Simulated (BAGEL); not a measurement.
# GeF4 (tetrafluorogermane): HF/3-21G (density fitting with cc-pvqz-jkfit)

What is the energy change on altering one bond length of GeF4 (tetrafluorogermane) at HF/3-21G (density fitting with cc-pvqz-jkfit)? 

The calculation is run with BAGEL 1.2.2.

8 further runs of the same task are left out: 6 that didn't finish, 2 set aside as unsound or not needed.

### Step 1. The structure to begin with

GeF4: 5 atoms, total charge 0, spin state singlet. As SMILES, `[F][Ge]([F])([F])[F]`. Geometry: relaxed at PBE0-D4/def2-TZVP.

Bond lengths: F1–Ge2 1.691 Å, Ge2–F3 1.691 Å, Ge2–F4 1.692 Å, Ge2–F5 1.691 Å. Angles: F1–Ge2–F3 109.5°, F1–Ge2–F4 109.5°, F1–Ge2–F5 109.5°, F3–Ge2–F4 109.5°, F3–Ge2–F5 109.5°, F4–Ge2–F5 109.5°.

### Step 2. A single-point energy at HF/3-21G (density fitting with cc-pvqz-jkfit)

Input file input.json:

```json
{ "bagel" : [

{
  "title" : "molecule",
  "basis" : "3-21g",
  "df_basis" : "cc-pvqz-jkfit",
  "angstrom" : true,
  "geometry" : [
    { "atom" : "F", "xyz" : [   -0.454480,    0.095450,    1.626500 ] },
    { "atom" : "Ge", "xyz" : [    0.000000,    0.000000,    0.000000 ] },
    { "atom" : "F", "xyz" : [    1.278170,   -1.095570,   -0.164850 ] },
    { "atom" : "F", "xyz" : [   -1.316060,   -0.525960,   -0.923330 ] },
    { "atom" : "F", "xyz" : [    0.492370,    1.526090,   -0.538320 ] }
  ]
},
{ "title" : "hf" },
{ "title" : "print", "file" : "orbitals.molden", "orbitals" : true }

]}
```

The run is started by

```sh
BAGEL_NUM_THREADS=1 BAGEL input.json > input.out
```

Log:

```text
* using 1 threads per process

  ===============================================================
  ===============================================================

  *** Geometry ***

  { "atom" : "F", "xyz" : [     -0.858843,      0.180374,      3.073640 ] },
  { "atom" : "Ge", "xyz" : [      0.000000,      0.000000,      0.000000 ] },
  { "atom" : "F", "xyz" : [      2.415391,     -2.070327,     -0.311521 ] },
  { "atom" : "F", "xyz" : [     -2.486993,     -0.993920,     -1.744841 ] },
  { "atom" : "F", "xyz" : [      0.930444,      2.883892,     -1.017277 ] },

  Number of auxiliary basis functions:      642

  Since a DF basis is specified, we compute 2- and 3-index integrals:
    o Being stored without compression. Storage requirement is 0.017 GB

  Number of basis functions:       58
  Number of electrons      :       68

    * METHOD: MOLECULE                             0.22

  *** RHF ***

  === Nuclear Repulsion ===
   453.5041444937

      * DIIS with orbital gradients will be used.

  === RHF iteration (3-21g) ===
      0      -2460.90575921          0.03109621           0.07
      1      -2461.09869900          0.01733249           0.06
      2      -2461.16662278          0.00079377           0.06
      3      -2461.16707346          0.00016515           0.06
      4      -2461.16709402          0.00002248           0.06
      5      -2461.16709439          0.00000267           0.06
      6      -2461.16709439          0.00000027           0.06
      7      -2461.16709439          0.00000009           0.06
      8      -2461.16709439          0.00000002           0.06
      9      -2461.16709439          0.00000000           0.06
    * SCF iteration converged.

    * Permanent dipole moment:
           (    0.000000,     0.000012,     0.000000) a.u.

    * METHOD: HF                                   0.75

    * METHOD: PRINT                                0.00

  ===============================================================
```

It took 1.1 s on 1 thread of Intel Xeon 6975P-C (Granite Rapids), shared host; peak memory 0.12 GiB.

### Step 3. The distorted shape, same level

Input file hf.json:

```json
{ "bagel": [

{
  "title": "molecule",
  "basis": "3-21g",
  "df_basis": "cc-pvqz-jkfit",
  "angstrom": true,
  "geometry": [
    { "atom": "F", "xyz": [   -0.646188,    0.259770,    1.651225 ] },
    { "atom": "Ge", "xyz": [   -0.191708,    0.164320,    0.024725 ] },
    { "atom": "F", "xyz": [    1.278170,   -1.095570,   -0.164850 ] },
    { "atom": "F", "xyz": [   -1.507768,   -0.361640,   -0.898605 ] },
    { "atom": "F", "xyz": [    0.300662,    1.690410,   -0.513595 ] }
  ]
},
{
  "title": "hf"
},
{
  "title": "print",
  "file": "orbitals.molden",
  "orbitals": true
}

]}
```

The run is started by

```sh
BAGEL_NUM_THREADS=1 BAGEL hf.json > hf.out
```

Log:

```text
* using 1 threads per process

  ===============================================================
  ===============================================================

  *** Geometry ***

  { "atom" : "F", "xyz" : [     -1.221118,      0.490894,      3.120363 ] },
  { "atom" : "Ge", "xyz" : [     -0.362276,      0.310520,      0.046723 ] },
  { "atom" : "F", "xyz" : [      2.415391,     -2.070327,     -0.311521 ] },
  { "atom" : "F", "xyz" : [     -2.849269,     -0.683401,     -1.698117 ] },
  { "atom" : "F", "xyz" : [      0.568169,      3.194412,     -0.970554 ] },

  Number of auxiliary basis functions:      642

  Since a DF basis is specified, we compute 2- and 3-index integrals:
    o Being stored without compression. Storage requirement is 0.017 GB

  Number of basis functions:       58
  Number of electrons      :       68

    * METHOD: MOLECULE                             0.28

  *** RHF ***

  === Nuclear Repulsion ===
   438.4527745204

      * DIIS with orbital gradients will be used.

  === RHF iteration (3-21g) ===
      0      -2460.83040980          0.03237873           0.06
      1      -2461.03895453          0.01886756           0.06
      2      -2461.12174897          0.00111823           0.06
      3      -2461.12251890          0.00052505           0.06
      4      -2461.12262574          0.00011812           0.07
      5      -2461.12263640          0.00002224           0.06
      6      -2461.12263687          0.00000641           0.06
      7      -2461.12263691          0.00000155           0.06
      8      -2461.12263691          0.00000069           0.07
      9      -2461.12263691          0.00000008           0.07
     10      -2461.12263691          0.00000003           0.07
     11      -2461.12263691          0.00000001           0.06
     12      -2461.12263691          0.00000000           0.06
    * SCF iteration converged.

    * Permanent dipole moment:
           (    0.211790,    -0.181517,    -0.027318) a.u.

    * METHOD: HF                                   0.95

    * METHOD: PRINT                                0.00

  ===============================================================
```

It took 1.4 s on 1 thread of Intel Xeon 6975P-C (Granite Rapids), shared host; peak memory 0.12 GiB.

### Step 4. Summary of results

Level: HF/3-21G (density fitting with cc-pvqz-jkfit).

| quantity | value |
| --- | --- |
| first shape: total energy | -2461.16709 Eh |
| first shape: dipole moment | 0.00 D |
| first shape: HOMO energy | -17.60 eV |
| first shape: LUMO energy | 2.72 eV |
| first shape: HOMO–LUMO gap | 20.33 eV |
| distorted shape: total energy | -2461.12264 Eh |
| distorted shape: dipole moment | 0.71 D |
| distorted shape: HOMO energy | -16.24 eV |
| distorted shape: LUMO energy | 1.66 eV |
| distorted shape: HOMO–LUMO gap | 17.89 eV |
| energy change with the Ge2–F3 bond stretched from 1.691 to 1.945 Å | 1.210 eV |

What this shows: With the Ge2–F3 bond stretched from 1.691 to 1.945 Å the energy rises by 1.21 eV (28 kcal/mol). The first shape isn't relaxed at this level, so the change isn't measured from a minimum.
